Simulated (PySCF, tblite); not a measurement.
# C₆H₁₁BBrN: geometry, infrared bands and NMR shifts

Aim: predict the infrared bands and NMR shifts of C₆H₁₁BBrN (`CC#[N+][B@-](C)(Br)C1CC1`).

The runs use tblite 0.8.0 and PySCF 2.14.0, with density-fitted response routines of our own; the level of theory stands in each step. All values are computed, except where a source is named. Atoms are numbered from 0 throughout.

## Step 1: The molecule as given

20 atoms, charge 0, multiplicity 1; geometry from: force field or distance geometry start.

Bonds of the start (Å): C0–C1 1.48, C1–N2 1.16, N2–B3 1.50, B3–C4 1.61, B3–Br5 2.01, B3–C6 1.57, C6–C7 1.53, C7–C8 1.52, C8–C6 1.50, C0–H9 1.10, C0–H10 1.10, C0–H11 1.09, C4–H12 1.10, C4–H13 1.13, C4–H14 1.09, C6–H15 1.10, C7–H16 1.09, C7–H17 1.10, C8–H18 1.11, C8–H19 1.10.

## Step 2: Geometry optimisation with GFN2-xTB

What the job is given:

```
{"job": {"kind": "relax", "xc": "GFN2-xTB", "basis": "xTB"}, "charge": 0, "multiplicity": 1}
C      3.628700    -0.943200    -0.813100
C      2.273400    -0.642300    -0.309900
N      1.221300    -0.397600     0.115700
B     -0.141000    -0.046500     0.645500
C     -0.161600     1.465900     1.200700
Br    -0.552400    -1.359800     2.112600
C     -1.160600    -0.087500    -0.549900
C     -2.443400     0.672200    -0.223900
C     -2.461900    -0.829800    -0.461000
H      4.280500    -0.058700    -0.774700
H      4.085000    -1.713300    -0.181800
H      3.505300    -1.220000    -1.859100
H     -0.482800     2.124900     0.385300
H      0.930300     1.701400     1.378600
H     -0.739200     1.576200     2.114600
H     -0.741800     0.015100    -1.556800
H     -2.766200     1.351800    -1.015500
H     -2.614100     0.967100     0.825600
H     -2.941900    -1.098800    -1.427700
H     -2.722700    -1.466600     0.391600
```

The run is started by

```
$ OMP_NUM_THREADS=1 python probes_run.py task.json out
```

The driver reads the jobs from task.json and runs them one after another.

Log:

```text
step      E/eV     max force
  0    -725.25055    2.280
  1    -725.43860    0.793
  2    -725.52166    2.848
  3    -725.56976    3.078
  4    -725.63903    0.573
  5    -725.67361    0.420
  6    -725.70371    0.684
  7    -725.72132    0.468
  8    -725.73690    0.256
  9    -725.74912    0.351
 10    -725.76142    0.464
 11    -725.77134    0.334
 12    -725.78052    0.193
 13    -725.79125    0.346
 14    -725.80372    0.508
 15    -725.81595    0.441
 16    -725.82678    0.276
 17    -725.83604    0.297
 18    -725.84374    0.261
 19    -725.84894    0.206
 20    -725.85243    0.124
 21    -725.85584    0.159
 22    -725.85955    0.175
 23    -725.86322    0.174
 24    -725.86639    0.172
 25    -725.86906    0.121
 26    -725.87146    0.131
 27    -725.87356    0.121
 28    -725.87522    0.160
 29    -725.87658    0.140
 30    -725.87771    0.096
 31    -725.87856    0.084
 32    -725.87918    0.057
 33    -725.87974    0.070
 34    -725.88039    0.088
 35    -725.88113    0.100
 36    -725.88183    0.071
 37    -725.88245    0.058
 38    -725.88317    0.088
 39    -725.88413    0.124
 40    -725.88542    0.125
 41    -725.88696    0.114
 42    -725.88857    0.094
 43    -725.89006    0.089
 44    -725.89141    0.082
 45    -725.89286    0.098
 46    -725.89461    0.120
 47    -725.89640    0.110
 48    -725.89753    0.109
 49    -725.89783    0.106
 50    -725.89914    0.054
 51    -725.89982    0.054
 52    -725.90070    0.069
 53    -725.90133    0.061
 54    -725.90194    0.051
 55    -725.90250    0.050
 56    -725.90316    0.053
 57    -725.90391    0.060
 58    -725.90452    0.054
 59    -725.90477    0.106
 60    -725.90514    0.041
 61    -725.90533    0.036
 62    -725.90553    0.030
 63    -725.90576    0.039
 64    -725.90599    0.036
 65    -725.90615    0.025
 66    -725.90627    0.024
 67    -725.90639    0.021
 68    -725.90656    0.033
 69    -725.90677    0.047
 70    -725.90702    0.052
 71    -725.90734    0.047
 72    -725.90780    0.053
 73    -725.90850    0.085
 74    -725.90945    0.096
 75    -725.91049    0.072
 76    -725.91139    0.074
 77    -725.91220    0.072
 78    -725.91322    0.093
 79    -725.91440    0.134
 80    -725.91569    0.148
 81    -725.91754    0.099
 82    -725.91995    0.124
 83    -725.92188    0.162
 84    -725.92510    0.140
 85    -725.92665    0.113
 86    -725.92843    0.098
 87    -725.93022    0.147
 88    -725.93258    0.139
 89    -725.93541    0.143
 90    -725.93812    0.113
 91    -725.93888    0.119
 92    -725.94003    0.061
 93    -725.94039    0.040
 94    -725.94098    0.050
 95    -725.94165    0.063
 96    -725.94219    0.059
 97    -725.94266    0.036
 98    -725.94301    0.043
 99    -725.94343    0.052
100    -725.94400    0.068
101    -725.94471    0.064
102    -725.94541    0.049
103    -725.94597    0.047
104    -725.94643    0.064
105    -725.94682    0.088
106    -725.94729    0.091
107    -725.94771    0.131
108    -725.94814    0.056
109    -725.94849    0.082
110    -725.94917    0.084
111    -725.94975    0.065
112    -725.95066    0.065
113    -725.95167    0.073
114    -725.95293    0.084
115    -725.95440    0.086
116    -725.95625    0.104
117    -725.95835    0.125
118    -725.95940    0.165
119    -725.96217    0.106
120    -725.96385    0.083
121    -725.96568    0.082
122    -725.96670    0.068
123    -725.96814    0.083
124    -725.96933    0.088
125    -725.97014    0.088
126    -725.97063    0.060
127    -725.97096    0.041
128    -725.97131    0.049
129    -725.97157    0.037
130    -725.97177    0.025
131    -725.97187    0.020
132    -725.97196    0.026
133    -725.97204    0.021
134    -725.97210    0.017
135    -725.97215    0.016
136    -725.97218    0.014
137    -725.97222    0.013
138    -725.97226    0.012
139    -725.97229    0.014
140    -725.97232    0.010
141    -725.97234    0.009
```

Relaxation path: (not every step is listed)

```
step  energy from step 0 (eV)  largest force (eV/Å)
   0                   0.0000                2.2797
   1                  -0.1880                0.7931
   2                  -0.2711                2.8483
   3                  -0.3192                3.0775
   4                  -0.3885                0.5725
   5                  -0.4231                0.4202
   6                  -0.4532                0.6841
   7                  -0.4708                0.4675
   8                  -0.4864                0.2560
  20                  -0.6019                0.1236
  32                  -0.6286                0.0574
  44                  -0.6409                0.0815
  56                  -0.6526                0.0528
  68                  -0.6560                0.0329
  80                  -0.6651                0.1476
  92                  -0.6895                0.0606
 104                  -0.6959                0.0640
 116                  -0.7057                0.1038
 128                  -0.7208                0.0489
 136                  -0.7216                0.0139
 137                  -0.7217                0.0128
 138                  -0.7217                0.0122
 139                  -0.7217                0.0140
 140                  -0.7218                0.0102
 141                  -0.7218                0.0094
```

Close pairs (by a distance rule), those that changed most:

```
  bond  before (Å)  after (Å)  change (Å)
 C0–C1       1.477      1.422      -0.054
C4–H13       1.131      1.090      -0.042
 B3–C6       1.572      1.610      +0.038
C8–H18       1.112      1.081      -0.031
 C7–C8       1.521      1.495      -0.025
C7–H17       1.103      1.080      -0.023
 C6–C7       1.526      1.504      -0.022
B3–Br5       2.012      2.032      +0.021
```

The final coordinates are the input of the step that follows.

## Step 3: Infrared spectrum with GFN2-xTB

What the job is given:

```
{"job": {"kind": "ir", "xc": "GFN2-xTB", "basis": "xTB"}, "charge": 0, "multiplicity": 1}
C      3.247677    -1.274948    -0.786607
C      2.068883    -0.633019    -0.316408
N      1.116848    -0.123953     0.077688
B     -0.136950     0.407827     0.685598
C      0.171077     1.887456     1.272527
Br    -0.443756    -0.932502     2.182276
C     -1.280837     0.356722    -0.446472
C     -2.722135     0.098607    -0.104094
C     -1.947942    -0.921933    -0.875677
H      4.074344    -0.564392    -0.804989
H      3.495147    -2.100242    -0.117249
H      3.082223    -1.662863    -1.791932
H      0.422790     2.589968     0.479278
H      0.992892     1.886666     1.987873
H     -0.704857     2.279402     1.785271
H     -1.129619     1.078254    -1.246773
H     -3.483859     0.670089    -0.614598
H     -2.971841    -0.130113     0.921644
H     -2.176253    -1.063055    -1.922935
H     -1.678980    -1.837292    -0.367458
```

Log:

```text
mode    cm-1     km/mol
  1      23.7      0.13
  2      34.1      2.86
  3      56.2      5.37
  4      69.3      1.07
  5     130.2      0.92
  6     154.8      0.06
  7     177.4      1.15
  8     210.4      2.81
  9     254.4      4.05
 10     266.1      0.51
 11     334.1      7.10
 12     344.1      2.85
 13     359.5      5.17
 14     407.6      1.83
 15     456.0      4.43
 16     636.7      2.18
 17     754.3      4.25
 18     811.4      1.47
 19     856.7      0.51
 20     922.1     45.76
 21     938.1     52.85
 22     966.7     26.70
 23     977.7      7.98
 24     987.2      5.22
 25     993.1      7.19
 26    1030.0     31.82
 27    1057.8     84.94
 28    1073.7      5.65
 29    1074.5     13.65
 30    1078.4      2.73
 31    1121.6      0.01
 32    1167.1      0.10
 33    1255.7     10.10
 34    1352.1      4.77
 35    1362.4     48.62
 36    1395.6     18.97
 37    1396.2      6.51
 38    1397.0     15.12
 39    1451.0      0.56
 40    1492.4      3.68
 41    1510.8      1.08
 42    1513.0      2.11
 43    2380.5      3.74
 44    2988.5     35.10
 45    3001.3      1.77
 46    3006.8     73.77
 47    3007.1      0.54
 48    3011.0      0.49
 49    3013.6     33.01
 50    3035.2     19.41
 51    3066.6     31.95
 52    3072.7     16.79
 53    3079.5     44.25
 54    3093.1     96.22
```

Which atoms move in the most intense modes:

```
cm⁻¹  km/mol                                 atoms
 922    45.8  H12 38 %, C4 19 %, B3 18 %, H14 14 %
 938    52.9            B3 33 %, H14 19 %, C4 17 %
1058    84.9             N2 31 %, C0 29 %, C1 13 %
1362    48.6  H10 27 %, C0 25 %, H9 23 %, H11 23 %
2988    35.1                              H15 90 %
3007    73.8                    H13 61 %, H12 28 %
3080    44.2          H17 36 %, H16 32 %, H19 25 %
3093    96.2          H17 55 %, H16 15 %, H19 12 %
```

## Step 4: Nuclear shieldings: PBE0/pcSseg-1

Same as in step 3 but for these lines:

```diff
@@ -1,2 +1,2 @@
-{"job": {"kind": "ir", "xc": "GFN2-xTB", "basis": "xTB"}, "charge": 0, "multiplicity": 1}
+{"job": {"kind": "nmr", "xc": "PBE0", "basis": "pcSseg-1"}, "charge": 0, "multiplicity": 1}
 C      3.247677    -1.274948    -0.786607
```

Method: GIAO PBE0/pcSseg-1 NMR shielding, non-relativistic, gas phase.

Log:

```text
coarse grid: 75904 points
cycle   1  E = -2887.9255979266  dE =  3.369e-02  |g| = 8.759e-01  |ddm| = 4.097e+00
cycle   2  E = -2887.7508532765  dE =  1.747e-01  |g| = 1.104e+00  |ddm| = 1.488e+00
cycle   3  E = -2887.9906963712  dE = -2.398e-01  |g| = 4.508e-01  |ddm| = 1.107e+00
cycle   4  E = -2888.0303617758  dE = -3.967e-02  |g| = 1.327e-01  |ddm| = 3.120e-01
cycle   5  E = -2888.0341390757  dE = -3.777e-03  |g| = 2.392e-02  |ddm| = 1.068e-01
cycle   6  E = -2888.0342541373  dE = -1.151e-04  |g| = 6.643e-03  |ddm| = 2.612e-02
cycle   7  E = -2888.0342639926  dE = -9.855e-06  |g| = 1.871e-03  |ddm| = 7.229e-03
final grid: 161616 points
cycle   8  E = -2888.0342940310  dE =  6.732e-07  |g| = 2.557e-03  |ddm| = 4.986e-03
cycle   9  E = -2888.0342912052  dE =  2.826e-06  |g| = 4.329e-03  |ddm| = 5.812e-03
cycle  10  E = -2888.0342953608  dE = -4.156e-06  |g| = 9.648e-04  |ddm| = 3.692e-03
cycle  11  E = -2888.0342955562  dE = -1.954e-07  |g| = 5.956e-05  |ddm| = 5.524e-04
cycle  12  E = -2888.0342955570  dE = -7.858e-10  |g| = 1.215e-05  |ddm| = 6.755e-05
converged SCF energy = -2888.0342955570

GIAO shielding tensors (ppm)
atom      isotropic    diamagn.    paramagn.     s11        s22        s33       span
  0 C      185.224     249.061     -63.837    176.725    177.594    201.353     24.627
  1 C       62.640     276.658    -214.018    -20.539    -15.960    224.420    244.959
  2 N       33.270     333.090    -299.820   -125.138   -124.115    349.062    474.199
  3 B      111.713     180.701     -68.988     95.156    118.810    121.173     26.017
  4 C      173.276     249.736     -76.460    160.653    169.428    189.747     29.094
  5 Br    2564.799    3127.091    -562.293   2199.551   2552.724   2942.121    742.570
  6 C      178.820     249.131     -70.311    146.963    166.802    222.694     75.731
  7 C      182.367     255.042     -72.675    154.378    176.730    215.993     61.615
  8 C      184.906     251.573     -66.667    157.900    177.391    219.426     61.526
  9 H       29.269      25.860       3.409     23.963     26.940     36.903     12.940
 10 H       29.154      26.590       2.564     23.974     27.624     35.863     11.889
 11 H       29.228      27.850       1.378     23.844     27.336     36.504     12.660
 12 H       31.644      31.305       0.339     27.556     28.728     38.648     11.092
 13 H       31.374      30.480       0.894     27.112     29.581     37.429     10.317
 14 H       31.034      30.128       0.906     26.952     29.238     36.912      9.960
 15 H       32.056      33.219      -1.163     24.904     29.208     42.054     17.150
 16 H       31.364      31.011       0.354     25.055     26.275     42.762     17.708
 17 H       31.213      32.443      -1.230     23.411     31.914     38.314     14.903
 18 H       31.605      31.289       0.316     25.478     26.500     42.836     17.358
 19 H       31.280      32.483      -1.203     23.939     31.482     38.420     14.481
```

It took 57 s on 1 thread of Arm Neoverse V1, shared host; peak memory 0.97 GiB.

The references, computed at this level on geometries of the same kind, shield at (ppm): 1H TMS 31.72, 13C TMS 186.9, 15N NH3 267.7, 11B BF3·OEt2 100.1, 79Br HBr 2622. Their shielding less the atom's gives the shift. The references are single molecules in the gas phase, so shifts against H2O, NH3, PH3, H3PO4 or CFCl3 are not on the usual liquid scales and can be off by tens of ppm. Atoms listed in one row are averaged.

```
        atoms                                 environment  σ (ppm)  δ (ppm)  δ scaled to CDCl3
           C1                       nitrilium-type carbon     62.6    124.3              119.4
           C4                   methyl carbon bonded to B    173.3     13.6               11.4
           C6                  three-membered-ring carbon    178.8      8.1                6.0
           C7                  three-membered-ring carbon    182.4      4.6                2.5
           C8                  three-membered-ring carbon    184.9      2.0                0.1
           C0                methyl carbon α to a nitrile    185.2      1.7               -0.3
 H9, H10, H11  hydrogen on a methyl carbon α to a nitrile    29.22     2.50               2.46
          H17    hydrogen on a three-membered-ring carbon    31.21     0.50               0.58
          H19    hydrogen on a three-membered-ring carbon    31.28     0.44               0.52
H12, H13, H14     hydrogen on a methyl carbon bonded to B    31.35     0.37               0.45
          H16    hydrogen on a three-membered-ring carbon    31.36     0.35               0.44
          H18    hydrogen on a three-membered-ring carbon    31.60     0.11               0.21
          H15    hydrogen on a three-membered-ring carbon    32.06    -0.34              -0.21
           N2            donor nitrogen of a Lewis adduct     33.3    234.5                  –
           B3                  boron bonded to 2 C, Br, N    111.7    -11.6                  –
          Br5                         bromine bonded to B     2565       57                  –
```

The scaled column applies a straight-line fit of computed shieldings to shifts measured in CDCl3, with any fitted terms for Cl, Br or S neighbours (root-mean-square error 0.16 ppm for H, 1.9 ppm for C).

The run also stored atomic charges by several schemes (e):

```
atoms  Mulliken    IAO  Hirshfeld  ESP fit
   C0     -0.17  -0.46      -0.06    -0.54
   C1      0.19   0.26       0.20     0.49
   N2     -0.30   0.02       0.00    -0.25
   B3      0.51   0.05       0.08     0.28
   C4     -0.45  -0.55      -0.21    -0.64
  Br5     -0.40  -0.23      -0.17    -0.28
   C6     -0.45  -0.25      -0.12    -0.18
   C7     -0.20  -0.28      -0.10    -0.23
   C8     -0.21  -0.30      -0.11    -0.36
```

Mayer bond orders: C0–C1 1.05, C1–N2 2.70, N2–B3 0.61, B3–C4 1.01, B3–Br5 0.81, B3–C6 0.86, C6–C7 0.98, C7–C8 0.98, C8–C6 0.97.

Ring of atoms C6, C7, C8: NICS(0) -45.4, NICS(1) -9.4, NICS(1)zz -27.2 ppm (means of both faces).

In rings of three or four atoms NICS is ruled by the nearby σ bonds, so it says little on aromaticity.

## Step 5: What came out

| quantity | value |
| --- | --- |
| strongest single infrared mode (GFN2-xTB) | 3093 cm⁻¹, 96 km/mol |
| zero-point energy (GFN2-xTB) | 99.5 kcal/mol |
| 13C shifts against TMS (PBE0/pcSseg-1) | 124.3, 13.6, 8.1, 4.6, 2.0, 1.7 ppm |
| 1H shifts against TMS (PBE0/pcSseg-1, means over atoms taken as alike) | 2.50, 0.50, 0.44, 0.37, 0.35, 0.11, -0.34 ppm |
| 15N shifts against NH3 (PBE0/pcSseg-1) | 234.5 ppm |
| 11B shifts against BF3·OEt2 (PBE0/pcSseg-1) | -11.6 ppm |
| 79Br shifts against HBr (PBE0/pcSseg-1) | 57 ppm |

What this shows: Over 141 steps the energy fell by 0.722 eV; of the close pairs, C0–C1 changed most, 1.477 to 1.422 Å. All 54 modes are real, so the xTB geometry is a minimum. The strongest single mode, at 3093 cm⁻¹, moves mainly H17. GFN2-xTB is a fitted tight-binding method: band positions and strengths are rough. Its intensities can rank the bands wrongly. At PBE0/pcSseg-1: The widest tensor belongs to Br5: span 743 ppm, with a paramagnetic part of -562 ppm. Spin-orbit coupling is left out, which matters for shieldings and couplings at and beside the heavy atoms.
